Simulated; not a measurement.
# Tm3F: from a guess to a relaxed structure

Where does this trial cell of Tm3F go when cell and atoms are let free?

Method: DFT PBE, scalar-relativistic, plane waves, PAW; 4f electrons in the core of a trivalent norm-conserving potential.

1 further run of the same task is left out (it didn't finish).

**1. Starting point**

It takes space group Pm-3m (No. 221, cubic). Conventional cell: a = 4.563 Å, b = 4.563 Å, c = 4.563 Å, α = 90.00°, β = 90.00°, γ = 90.00°. Tm (site symmetry 4/mmm) is surrounded by 8 Tm at 3.23 Å and 4 F at 3.23 Å. Around F (site symmetry m-3m) lie 12 Tm at 3.23 Å.

As a file:

```cif
data_structure
_symmetry_space_group_name_H-M 'Pm-3m'
_symmetry_Int_Tables_number 221
_cell_length_a 4.5627
_cell_length_b 4.5627
_cell_length_c 4.5627
_cell_angle_alpha 90.000
_cell_angle_beta 90.000
_cell_angle_gamma 90.000
_cell_volume 94.99
loop_
_atom_site_label
_atom_site_type_symbol
_atom_site_symmetry_multiplicity
_atom_site_Wyckoff_symbol
_atom_site_fract_x
_atom_site_fract_y
_atom_site_fract_z
_atom_site_occupancy
Tm1 Tm 3 d 0.50000 0.00000 0.00000 1
F1 F 1 b 0.50000 0.50000 0.50000 1
```

A structure generator made this guess: random cell by space group and Wyckoff sites (Pm-3m, No. 221). Lengths come from tabulated atomic sizes and are only a guess.

**2. Probe: one point on a coarse mesh**

input.yaml

```yaml
crystal:
  lattice:
    - [4.56270716, 0.0, 0.0]
    - [0.0, 4.56270716, 0.0]
    - [0.0, 0.0, 4.56270716]
  atoms:
    - { symbol: Tm, position: [0.5, 0.0, 0.0] }
    - { symbol: Tm, position: [0.0, 0.5, 0.0] }
    - { symbol: Tm, position: [0.0, 0.0, 0.5] }
    - { symbol: F, position: [0.5, 0.5, 0.5] }
basis:
  ecutwfc: 690
kpoints:
  mp_grid: { grid: [4, 4, 4] }
hamiltonian:
  xc: pbe
  pseudopotentials:
    kind: paw
    paw: { Tm: "pseudopotentials/pbe/nc/lanthanide_3plus/Tm.nc.paw" }
scf:
  occupations: { method: gaussian, width: 0.1 }
  lower_state_search: "off"
output:
  forces: true
  stress: true
  eigenvalues: true
```

Run with:

```bash
> dft run input.yaml --threads 1 --pin off --max-ram 2560MiB --backend cpu --events-out ev --progress --plain --runs-dir out
```

The log of the run, cut to the lines that bear on the results:

```text
Warning: RAYON_NUM_THREADS=1 ignored (pool sized by the plan → 1); use --threads N
Tm: read from a norm-conserving record beside PAW files; such a site has no one-centre terms, and under a hybrid no exact exchange with its core (scaled_semilocal), whatever hamiltonian.pseudopotentials.frozen_core_exchange says
[...]
Pseudopotentials: kind: paw
Pseudopotential: Tm, nc, valence charge 11, recommended cutoff 680.284656 eV (normal), <dir>
Pseudopotential: F, paw, valence charge 7, recommended cutoff 420 eV (normal), F.paw
Functional definition: PBE
[...]
Crystal: 4 atoms, lattice volume = 94.988 Å³
Basis set: ecut = 690 eV, 3887 PW (Γ), exchange–correlation on 80×80×80 points (8 copies of the dense FFT grid, shifted against one another)
Bands: 24, of which v1, the nominal top of the filled ones, is band 20 counted from 1 (19 counted from 0)
Symmetry: 48 space group operations
Space group: Pm-3m (ITA 221), of the structure as read, at distance tolerance 4.6e-5 Å
k-points: 10 of 64
[...]
SCF iter   1: F=—  HF=-4594.321266 eV  |F-HF|=—  |Δ(HF+E_count)|=         —  Δρ=4.78e-1  dr2=3.27e2  ethr=3.10e-3  ⟨swp⟩=5.3  Hψ=1038  notcnv=0
[...]
SCF iter  12: F=-4549.794830 eV  HF=-4549.794830 eV  |F-HF|=2.42e-9  |Δ(HF+E_count)|=   9.12e-8  Δρ=2.10e-6  dr2=4.57e-9  ethr=2.50e-10  ⟨swp⟩=11.4  Hψ=1350  notcnv=0
[...]
SCF converged after 12 iterations
Free energy (F): -4549.794830 eV
[...]
E sigma→0 (E₀):  -4549.780926 eV
Entropy (-TS):   -0.027808 eV (-6.952 meV/atom)
Fermi energy:    10.316002 eV
[...]
--- Forces (eV/Å), atoms counted from 1 ---
  atom   1  Tm     0.00000000    -0.00000000     0.00000000
  atom   2  Tm     0.00000000    -0.00000000     0.00000000
  atom   3  Tm     0.00000000     0.00000000    -0.00000000
  atom   4  F      0.00000000    -0.00000000     0.00000000
[...]
--- Stress (GPa, compression-positive) ---
        3.566577       0.000000       0.000000
        0.000000       3.566577       0.000000
        0.000000       0.000000       3.566577
  P = ⅓ Tr σ = 3.5666 GPa (35.666 kbar)
--- Band table (eV; the first three rows and the last of 10) ---
  k-point 0: bands = ["-42.3429", "-42.2375", "-42.2375", "-15.5349", "-15.5349", "-15.5349", "-15.0962", "-15.0962", "-15.0962", "-14.7518", "-14.7518", "-14.7518", "-12.7681", "5.1588", "5.5313", "5.5313", "5.5313", "8.3970", "9.1877", "9.1877", "9.6907", "9.6907", "9.6907", "14.2676"]
[...]
```

Wall time 1.7 s (1 thread of AMD EPYC 9R45 (Zen 5), shared host); peak memory 0.38 GiB.

From the probe: pressure 3.6 GPa, largest force 0.00 eV/Å, gap on this mesh none (metal). A guess like this is first relaxed loosely on the coarse mesh.

**3. Rough relaxation on the coarse mesh**

Edit input.yaml of step 2 so:

```diff
@@ -26 +26,6 @@
   eigenvalues: true
+relax:
+  adjacent_minimum: "off"
+  f_tol: 0.04
+  max_steps: 70
+  cell: { stress_tol: 0.4 }
```

Run with:

```bash
> dft run input.yaml --threads 1 --pin off --max-ram 2560MiB --backend cpu --events-out ev --progress --plain --runs-dir out
```

The log of the run:

```text
Warning: RAYON_NUM_THREADS=1 ignored (pool sized by the plan → 1); use --threads N
Tm: read from a norm-conserving record beside PAW files; such a site has no one-centre terms, and under a hybrid no exact exchange with its core (scaled_semilocal), whatever hamiltonian.pseudopotentials.frozen_core_exchange says
Engine: dft, x86_64-unknown-linux-gnu
[... 4 set-up lines as earlier in the session ...]
  parameter kappa = 0.804
  parameter beta = 0.06672455060314922
  exchange = pbe_x(kappa = kappa, mu = beta*pi^2/3)
  correlation = pbe_c(beta = beta)
Crystal: 4 atoms, lattice volume = 94.988 Å³
Basis set: ecut = 690 eV, 3887 PW (Γ), exchange–correlation on 80×80×80 points (8 copies of the dense FFT grid, shifted against one another)
Bands: 24, of which v1, the nominal top of the filled ones, is band 20 counted from 1 (19 counted from 0)
[... 2 set-up lines as earlier in the session ...]
k-points: 10 of 64
Non-local potential: Tm, projectors of the file, l = 0: 2, l = 1: 2, l = 2: 2, l = 3: 1
Non-local potential: F, projectors of the file, l = 0: 2, l = 1: 2, l = 2: 1
PAW form: soft (Blöchl's): semilocal exchange-correlation on the pseudo side does not see the compensation charge
PAW one-centre angular grid: F, 110 points (default); XC on 64 Gauss nodes
Initial density: superposition of atomic densities (chi_scale 0.1, normalization cell, long waves kept (reshape's long-wave potential 0.05 eV rms))
Initial wavefunctions: pseudopotential atomic-orbital guess
Functional: x = pbe(κ = 0.804, μ = 0.2195149727645171), c = pbe(β = 0.06672455060314922)
SCF iter   1: F=—  HF=-4594.321266 eV  |F-HF|=—  |Δ(HF+E_count)|=         —  Δρ=4.78e-1  dr2=3.27e2  ethr=3.10e-3  ⟨swp⟩=5.3  Hψ=1038  notcnv=0
preconditioner: auto → Resta (q_TF=auto, 2.362 Å⁻¹)  ε∞=15.3  [insulator: Δε(μ)=0.109 eV  Ē_g=4.035 eV  σ=0.100 eV  W_gap=0.53  n_scr=18 (ndim 8)  ℏωp=15.2 eV  f_vac=0.000  D(μ)=9.16/eV (n_scr^D=122)  ε∞_Penn≈15.3]
SCF iter   2: F=—  HF=-4566.170534 eV  |F-HF|=—  |Δ(HF+E_count)|=    2.82e1  Δρ=3.00e-1  dr2=4.75e1  ethr=3.10e-3  ⟨swp⟩=7.0  Hψ=1364  notcnv=0  defer=1
preconditioner: auto → Kerker (q_TF=auto, 2.362 Å⁻¹)  [metal: Δε(μ)=0.007 eV  Ē_g=2.354 eV  σ=0.100 eV  W_gap=0.04  n_scr=18 (ndim 8)  ℏωp=10.8 eV  f_vac=0.000  D(μ)=10.70/eV (n_scr^D=146)]
SCF iter   3: F=—  HF=-4552.259998 eV  |F-HF|=—  |Δ(HF+E_count)|=    1.39e1  Δρ=1.19e-1  dr2=9.57e0  ethr=3.10e-3  ⟨swp⟩=4.9  Hψ=719  notcnv=0  defer=1
SCF iter   4: F=—  HF=-4550.216452 eV  |F-HF|=—  |Δ(HF+E_count)|=    2.04e0  Δρ=5.19e-2  dr2=2.58e0  ethr=3.10e-3  ⟨swp⟩=5.3  Hψ=626  notcnv=0
SCF iter   5: F=—  HF=-4549.813196 eV  |F-HF|=—  |Δ(HF+E_count)|=   4.03e-1  Δρ=7.93e-3  dr2=7.40e-2  ethr=3.10e-3  ⟨swp⟩=3.3  Hψ=447  notcnv=0
SCF iter   6: F=—  HF=-4549.798647 eV  |F-HF|=—  |Δ(HF+E_count)|=   1.45e-2  Δρ=4.01e-3  dr2=1.64e-2  ethr=1.85e-4  ⟨swp⟩=2.0  Hψ=373  notcnv=0
SCF iter   7: F=—  HF=-4549.795556 eV  |F-HF|=—  |Δ(HF+E_count)|=   3.09e-3  Δρ=1.71e-3  dr2=2.58e-3  ethr=4.11e-5  ⟨swp⟩=2.0  Hψ=291  notcnv=0
SCF iter   8: F=—  HF=-4549.795113 eV  |F-HF|=—  |Δ(HF+E_count)|=   4.42e-4  Δρ=9.13e-4  dr2=1.55e-3  ethr=6.44e-6  ⟨swp⟩=2.0  Hψ=299  notcnv=0
SCF iter   9: F=—  HF=-4549.794838 eV  |F-HF|=—  |Δ(HF+E_count)|=   2.75e-4  Δρ=3.96e-4  dr2=3.23e-4  ethr=3.88e-6  ⟨swp⟩=1.5  Hψ=252  notcnv=0
SCF iter  10: F=—  HF=-4549.794773 eV  |F-HF|=—  |Δ(HF+E_count)|=   6.55e-5  Δρ=7.38e-5  dr2=5.05e-6  ethr=8.07e-7  ⟨swp⟩=2.2  Hψ=303  notcnv=0
SCF iter  11: F=—  HF=-4549.794830 eV  |F-HF|=—  |Δ(HF+E_count)|=   5.71e-5  Δρ=2.10e-5  dr2=6.01e-7  ethr=1.26e-8  ⟨swp⟩=2.4  Hψ=315  notcnv=0
SCF iter  12: F=-4549.794830 eV  HF=-4549.794830 eV  |F-HF|=2.47e-9  |Δ(HF+E_count)|=   9.05e-8  Δρ=2.11e-6  dr2=4.60e-9  ethr=2.50e-10  ⟨swp⟩=11.0  Hψ=1350  notcnv=0
SCF 1 converged in 12 iterations: F = -4549.794830 eV  dr2 = 4.60e-9
relax step   1: F+E_penalty+E_count = -4549.79482997 eV  Δ(F+E_penalty+E_count) = +0.000e0 eV  max|allowed force component| = 3.668e-29 eV/Å  Δτ_max = 0.0000 Å  P = +3.567 GPa  Ω = 94.988 Å³  (12 SCF iters, dr2 threshold 1.00e-7 eV, accepted)
Crystal: 4 atoms, lattice volume = 106.304 Å³
Basis set: ecut = 690 eV, 4385 PW (Γ), exchange–correlation on 80×80×80 points (8 copies of the dense FFT grid, shifted against one another)
Initial density: handed on by an earlier stage of this run
Initial wavefunctions: those handed on with the density
SCF iter   1: F=—  HF=-4550.234898 eV  |F-HF|=—  |Δ(HF+E_count)|=         —  Δρ=3.09e-2  dr2=1.66e0  ethr=3.10e-3  ⟨swp⟩=7.9  Hψ=1203  notcnv=0
preconditioner: auto → Kerker (q_TF=auto, 2.318 Å⁻¹)  [metal: Δε(μ)=0.021 eV  Ē_g=4.069 eV  σ=0.100 eV  W_gap=0.12  n_scr=26 (ndim 8)  ℏωp=13.5 eV  f_vac=0.000  D(μ)=8.03/eV (n_scr^D=80)]
SCF iter   2: F=—  HF=-4549.930417 eV  |F-HF|=—  |Δ(HF+E_count)|=   3.04e-1  Δρ=1.59e-2  dr2=2.46e-1  ethr=3.10e-3  ⟨swp⟩=2.0  Hψ=427  notcnv=0
SCF iter   3: F=—  HF=-4549.882757 eV  |F-HF|=—  |Δ(HF+E_count)|=   4.77e-2  Δρ=5.93e-3  dr2=1.52e-1  ethr=6.14e-4  ⟨swp⟩=2.0  Hψ=422  notcnv=0
SCF iter   4: F=—  HF=-4549.836677 eV  |F-HF|=—  |Δ(HF+E_count)|=   4.61e-2  Δρ=3.93e-3  dr2=1.38e-2  ethr=3.80e-4  ⟨swp⟩=2.1  Hψ=332  notcnv=0
SCF iter   5: F=—  HF=-4549.838342 eV  |F-HF|=—  |Δ(HF+E_count)|=   1.67e-3  Δρ=2.91e-3  dr2=1.12e-2  ethr=3.45e-5  ⟨swp⟩=2.0  Hψ=399  notcnv=0
SCF iter   6: F=—  HF=-4549.836780 eV  |F-HF|=—  |Δ(HF+E_count)|=   1.56e-3  Δρ=1.44e-3  dr2=2.73e-3  ethr=2.81e-5  ⟨swp⟩=1.8  Hψ=257  notcnv=0
SCF iter   7: F=—  HF=-4549.836295 eV  |F-HF|=—  |Δ(HF+E_count)|=   4.84e-4  Δρ=4.37e-4  dr2=2.41e-4  ethr=6.82e-6  ⟨swp⟩=2.0  Hψ=264  notcnv=0
SCF iter   8: F=—  HF=-4549.836220 eV  |F-HF|=—  |Δ(HF+E_count)|=   7.54e-5  Δρ=6.53e-5  dr2=5.44e-6  ethr=6.02e-7  ⟨swp⟩=2.0  Hψ=275  notcnv=0
SCF iter   9: F=-4549.836219 eV  HF=-4549.836219 eV  |F-HF|=9.89e-8  |Δ(HF+E_count)|=   9.12e-7  Δρ=9.30e-6  dr2=1.09e-7  ethr=1.00e-9  ⟨swp⟩=4.2  Hψ=988  notcnv=0
SCF 2 converged in 9 iterations: F = -4549.836219 eV  dr2 = 1.09e-7
relax step   2: F+E_penalty+E_count = -4549.83621899 eV  Δ(F+E_penalty+E_count) = -4.139e-2 eV  max|allowed force component| = 1.085e-30 eV/Å  Δτ_max = 0.0000 Å  P = -1.381 GPa  Ω = 106.304 Å³  energy of the carried Pulay correction = -2.093e-2 eV  (9 SCF iters, dr2 threshold 4.00e-7 eV, accepted)
Crystal: 4 atoms, lattice volume = 102.884 Å³
Basis set: ecut = 690 eV, 4169 PW (Γ), exchange–correlation on 80×80×80 points (8 copies of the dense FFT grid, shifted against one another)
iter 1 solved again at ethr=4.83e-4 eV; its pass at ethr=3.10e-3 eV (dr2=1.93e-1 eV) is discarded
SCF iter   1: F=—  HF=-4549.893355 eV  |F-HF|=—  |Δ(HF+E_count)|=         —  Δρ=1.12e-2  dr2=1.93e-1  ethr=4.83e-4  ⟨swp⟩=1.0  Hψ=1352  notcnv=0
preconditioner: auto → Kerker (q_TF=auto, 2.331 Å⁻¹)  [metal: Δε(μ)=0.085 eV  Ē_g=3.401 eV  σ=0.100 eV  W_gap=0.43  n_scr=26 (ndim 8)  ℏωp=13.7 eV  f_vac=0.000  D(μ)=7.03/eV (n_scr^D=80)]
SCF iter   2: F=—  HF=-4549.869438 eV  |F-HF|=—  |Δ(HF+E_count)|=   2.39e-2  Δρ=8.02e-3  dr2=3.54e-2  ethr=4.82e-4  ⟨swp⟩=2.0  Hψ=343  notcnv=0
SCF iter   3: F=—  HF=-4549.862481 eV  |F-HF|=—  |Δ(HF+E_count)|=   6.96e-3  Δρ=1.84e-3  dr2=1.13e-2  ethr=8.84e-5  ⟨swp⟩=2.0  Hψ=419  notcnv=0
SCF iter   4: F=—  HF=-4549.859091 eV  |F-HF|=—  |Δ(HF+E_count)|=   3.39e-3  Δρ=5.22e-4  dr2=9.87e-4  ethr=2.82e-5  ⟨swp⟩=2.0  Hψ=284  notcnv=0
SCF iter   5: F=—  HF=-4549.858866 eV  |F-HF|=—  |Δ(HF+E_count)|=   2.25e-4  Δρ=2.69e-4  dr2=5.50e-5  ethr=2.47e-6  ⟨swp⟩=2.0  Hψ=303  notcnv=0
SCF iter   6: F=—  HF=-4549.858875 eV  |F-HF|=—  |Δ(HF+E_count)|=   9.28e-6  Δρ=2.92e-5  dr2=1.08e-6  ethr=1.37e-7  ⟨swp⟩=2.0  Hψ=287  notcnv=0
SCF iter   7: F=-4549.858875 eV  HF=-4549.858875 eV  |F-HF|=1.03e-9  |Δ(HF+E_count)|=   7.99e-8  Δρ=4.58e-6  dr2=3.16e-8  ethr=1.00e-9  ⟨swp⟩=5.8  Hψ=954  notcnv=0
SCF 3 converged in 7 iterations: F = -4549.858875 eV  dr2 = 3.16e-8
relax step   3: F+E_penalty+E_count = -4549.85887542 eV  Δ(F+E_penalty+E_count) = -2.266e-2 eV  max|allowed force component| = 1.055e-29 eV/Å  Δτ_max = 0.0000 Å  P = -0.142 GPa  Ω = 102.884 Å³  energy of the carried Pulay correction = -1.486e-2 eV  (7 SCF iters, dr2 threshold 4.00e-7 eV, accepted)
Basis set: ecut = 690 eV, 4169 PW (Γ), exchange–correlation on 90×90×90 points (8 copies of the dense FFT grid, shifted against one another)
Initial wavefunctions: pseudopotential atomic-orbital guess (no wavefunctions were taken with the density)
iter 1 solved again at ethr=3.91e-8 eV; its pass at ethr=3.10e-3 eV (dr2=1.56e-5 eV) is discarded
SCF iter   1: F=—  HF=-4549.881106 eV  |F-HF|=—  |Δ(HF+E_count)|=         —  Δρ=4.47e-4  dr2=1.26e-5  ethr=3.91e-8  ⟨swp⟩=3.7  Hψ=1795  notcnv=0
preconditioner: auto → Kerker (q_TF=auto, 2.331 Å⁻¹)  [metal: Δε(μ)=0.050 eV  Ē_g=3.579 eV  σ=0.100 eV  W_gap=0.26  n_scr=26 (ndim 8)  ℏωp=13.7 eV  f_vac=0.000  D(μ)=7.67/eV (n_scr^D=80)]
SCF iter   2: F=—  HF=-4549.881186 eV  |F-HF|=—  |Δ(HF+E_count)|=   7.96e-5  Δρ=2.32e-4  dr2=3.40e-6  ethr=3.16e-8  ⟨swp⟩=1.4  Hψ=315  notcnv=0
SCF iter   3: F=—  HF=-4549.881152 eV  |F-HF|=—  |Δ(HF+E_count)|=   3.33e-5  Δρ=7.02e-6  dr2=3.55e-8  ethr=8.51e-9  ⟨swp⟩=2.0  Hψ=415  notcnv=0
SCF iter   4: F=—  HF=-4549.881152 eV  |F-HF|=—  |Δ(HF+E_count)|=   4.01e-9  Δρ=3.54e-6  dr2=8.83e-9  ethr=6.40e-12  ⟨swp⟩=5.7  Hψ=1027  notcnv=0
SCF iter   5: F=-4549.881152 eV  HF=-4549.881152 eV  |F-HF|=2.38e-10  |Δ(HF+E_count)|=  1.96e-10  Δρ=1.07e-6  dr2=7.89e-10  ethr=6.40e-12  ⟨swp⟩=4.1  Hψ=865  notcnv=0
SCF 4 converged in 5 iterations: F = -4549.881152 eV  dr2 = 7.89e-10
relax step   4: F+E_penalty+E_count = -4549.88115246 eV  Δ(F+E_penalty+E_count) = -2.228e-2 eV  max|allowed force component| = 3.517e-30 eV/Å  Δτ_max = 0.0000 Å  P = +0.169 GPa  Ω = 102.884 Å³  stress off target by 1.69e-1 GPa  SCF on the basis re-selected at this cell (its energy is not comparable with the rows above)  (5 SCF iters)
basis re-selected at this cell: Δ(F+E_penalty+E_count) = -2.228e-2 eV, ΔP = +0.311 GPa vs the last step (what re-selecting the basis moved, of the pressure what is left beyond the Pulay correction that the steps carried, after the strain that the cell walked since its last selection, with what the two solves' SCF thresholds leave and, on support functions, any second-order correction that the steps lacked; it is no measure of the basis error at this ecutwfc). The dense FFT grid was sized anew with the basis: this SCF ran on 45×45×45 points, the steps before it on 40×40×40, so part of this shift can come from that change (see relax.cell in the input reference). This SCF's stress stands 1.69e-1 GPa from its target on what of the cell is left free (relax.cell.stress_tol is 4.00e-1 GPa) and its largest allowed force component is 3.52e-30 eV/Å (relax.f_tol is 4.00e-2 eV/Å): within both
SCF converged after 5 iterations
Free energy (F): -4549.881152 eV
Harris-Foulkes:  -4549.881152 eV  (|F-HF|=2.38e-10)
Internal energy: -4549.842802 eV  (E = F + TS)
E sigma→0 (E₀):  -4549.861977 eV
Entropy (-TS):   -0.038350 eV (-9.588 meV/atom)
Fermi energy:    9.352642 eV
--- Per-component energies (eV) ---
  E_band       = -487.709785
  E_kinetic    = 1139.782364
  E_local      = -2393.065690  (includes V_loc(G=0)·N_el)
  E_nonlocal   = 20.396277
  E_hartree    = 771.036532
  E_xc         = -1028.995187
  E_vxc        = -732.045776  (∫ρ·V_xc dr)
  E_paw        = -199.520679  (= ΣΔE_a)
  E_vpaw       = -64.850396  (= ΣTr[D̂ρ^β])
  E_aug_tail   = 0.000185  (compensation charges beyond the density's cutoff)
  E_ewald      = -2859.476605
  E_smearing   = -0.038350  (= −TS)
  E_closure    = 0.000000  (closes the sum)
  Σ components = -4549.881152   (vs F -4549.881152, Δ=0.00e0)
--- Forces (eV/Å), atoms counted from 1 ---
  atom   1  Tm    -0.00000000     0.00000000     0.00000000
  atom   2  Tm     0.00000000    -0.00000000     0.00000000
  atom   3  Tm    -0.00000000     0.00000000     0.00000000
  atom   4  F     -0.00000000     0.00000000    -0.00000000
  max |Σ_I F_I| component: 6.97e-30 eV/Å
--- Stress (GPa, compression-positive) ---
        0.169005       0.000000       0.000000
        0.000000       0.169005       0.000000
        0.000000       0.000000       0.169005
  P = ⅓ Tr σ = 0.1690 GPa (1.690 kbar)
--- Band table (eV; the first three rows and the last of 10) ---
  k-point 0: bands = ["-43.5140", "-43.4397", "-43.4397", "-16.5991", "-16.5991", "-16.5991", "-16.2726", "-16.2726", "-16.2726", "-15.9804", "-15.9804", "-15.9804", "-13.3466", "4.2911", "4.9421", "4.9421", "4.9421", "7.6544", "8.3414", "8.3414", "8.8432", "8.8432", "8.8432", "13.0635"]
  k-point 1: bands = ["-43.5045", "-43.4491", "-43.4396", "-16.5522", "-16.5522", "-16.5283", "-16.2907", "-16.2907", "-16.2788", "-16.0756", "-16.0137", "-16.0137", "-13.3387", "4.2633", "4.8916", "4.8916", "5.3917", "8.0186", "8.5820", "8.9655", "9.0296", "9.3029", "9.3029", "12.0618"]
  k-point 2: bands = ["-43.4892", "-43.4644", "-43.4395", "-16.4854", "-16.4854", "-16.3990", "-16.3271", "-16.3271", "-16.2847", "-16.2291", "-16.0478", "-16.0478", "-13.3309", "4.1394", "4.8437", "4.8437", "6.4728", "7.6496", "9.0215", "9.2631", "10.0240", "10.4236", "10.4236", "10.6543"]
  k-point 9: bands = ["-43.4641", "-43.4641", "-43.4641", "-16.7445", "-16.5903", "-16.5903", "-16.5903", "-16.0725", "-16.0725", "-16.0725", "-15.9503", "-15.9503", "-13.3403", "4.7987", "4.7987", "4.7987", "7.3421", "7.3421", "7.3421", "8.8586", "10.3422", "11.0767", "11.0767", "11.0767"]
--- Relaxed structure (3 steps of the walk, 3 accepted, 1 SCFs on fresh bases) ---
  F+E_penalty+E_count = -4549.88115246 eV   max|allowed force component| = 3.517e-30 eV/Å   (the final SCF, on the basis selected at the relaxed cell)
  cell:  # Å, volume = 102.8837 Å³
    - [4.68578253380948, 5.7777898331617076e-34, -1.7333369499485123e-33]
    - [2.118522938825959e-33, 4.68578253380948, 3.851859888774472e-34]
    - [7.0617431294198645e-34, 3.851859888774472e-34, 4.68578253380948]
  atoms:
    - { symbol: Tm, position: [0.5, 3.517520550946007e-35, -1.7587602754707258e-35] }
    - { symbol: Tm, position: [-3.1657684958408726e-35, 0.5, 2.462264385659143e-35] }
    - { symbol: Tm, position: [1.6532346589425543e-34, -2.1105123305597337e-35, 0.5] }
    - { symbol: F, position: [0.5, 0.5, 0.5] }
```

Run time: 5.7 s. Hardware: 1 thread of AMD EPYC 9R45 (Zen 5), shared host; peak memory 0.42 GiB.

Step by step:

```
step  energy from step 1 (eV/cell)  largest force component (eV/Å)  pressure (GPa)  volume (Å³)
   1                        0.0000                          0.0000            3.57        94.99
   2                       -0.0414                          0.0000           -1.38       106.30
   3                       -0.0640                          0.0000           -0.14       102.88
   4                       -0.0863                          0.0000            0.17       102.88
```

Step 1 is the start. Step 4 repeats the geometry before it on a plane-wave basis chosen anew for that cell, so its energy need not be comparable with the rows above.

|  | before | after | change |
| --- | --- | --- | --- |
| a (Å) | 4.563 | 4.686 | +2.7 % |
| b (Å) | 4.563 | 4.686 | +2.7 % |
| c (Å) | 4.563 | 4.686 | +2.7 % |
| volume (Å³/atom) | 23.75 | 25.72 | +8.3 % |
| shortest distance (Å) | 3.226 | 3.313 | +2.7 % |
| space group (0.01 Å) | Pm-3m | Pm-3m | same |

Forces and stress were held to the start's 48 operations: a distortion of lower symmetry was not tested.

(Part 1 of 2 ends here.)
